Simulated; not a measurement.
# CdHgO2: a single-point run

The task is a single-point run on CdHgO2. The structure is shown as the input types it. The cell is built on a prototype (ordering on zincblende) and needn't be the phase found in nature.

Program: an electronic-structure code. Level of theory: density functional or hybrid calculation with the settings of its input, plane waves (as first typed). These are calculated values, not measurements.

3 further runs of the same task are left out: 3 that didn't finish.

## (1) The system as given

The structure is tetragonal, space group P-4m2 (No. 115). Conventional cell: a = 3.641 Å, b = 3.641 Å, c = 5.133 Å, α = 90.00°, β = 90.00°, γ = 90.00°. Around Cd (site symmetry -4m2) lie 4 O at 2.19 Å. O (site symmetry 2mm) is surrounded by 2 Cd at 2.19 Å and 2 Hg at 2.26 Å. Around Hg (site symmetry -4m2) lie 4 O at 2.26 Å.

Structure file:

```cif
data_structure
_symmetry_space_group_name_H-M 'P-4m2'
_symmetry_Int_Tables_number 115
_cell_length_a 3.6413
_cell_length_b 3.6413
_cell_length_c 5.1329
_cell_angle_alpha 90.000
_cell_angle_beta 90.000
_cell_angle_gamma 90.000
_cell_volume 68.06
loop_
_atom_site_label
_atom_site_type_symbol
_atom_site_symmetry_multiplicity
_atom_site_Wyckoff_symbol
_atom_site_fract_x
_atom_site_fract_y
_atom_site_fract_z
_atom_site_occupancy
Cd1 Cd 1 a 0.00000 0.00000 0.00000 1
O1 O 2 g 0.00000 0.50000 0.23797 1
Hg1 Hg 1 c 0.50000 0.50000 0.50000 1
```

## (2) The run

The input, input.yaml:

```yaml
crystal:
  lattice:
    - [3.6412914577, 0.0, 0.0]
    - [0.0, 3.6412914577, 0.0]
    - [0.0, 0.0, 5.1328868826]
  atoms:
    - { symbol: Cd, position: [0.0, 0.0, 0.0] }
    - { symbol: O, position: [0.0, 0.5, 0.23797217] }
    - { symbol: Hg, position: [0.5, 0.5, 0.5] }
    - { symbol: O, position: [0.5, 0.0, 0.76202783] }
kpoints:
  mp_grid: { grid: [6, 6, 4] }
hamiltonian:
  xc: pbe
scf:
  occupations: { method: cold, width: 1.5 }
  n_extra_bands: 5
output:
  forces: true
  stress: true
  eigenvalues: true
```

The run is started by

```sh
$ dft run input.yaml --threads 4 --pin off --max-ram 3686MiB --backend cpu --events-out ev --progress --plain --runs-dir out
```

**Question.** How will this run end, and is anything wrong with its input?

This run ends as converged. Convergence says nothing about whether the input makes sense.

Look at the input: scf.occupations.method is cold; scf.occupations.width is 1.5. The width is far wider than usual, so occupations near the Fermi level are blurred and the entropy term grows.

Run again and compare: set scf.occupations.method to fermi_dirac and scf.occupations.width to 0.02.

Two timed runs behind this (inputs of 4 atoms) took 2.7 s of wall time each, on 4 threads of Arm Neoverse N1. For example: PBE single point, 2.7 s. The hosts were shared with other jobs. The program was a development build.
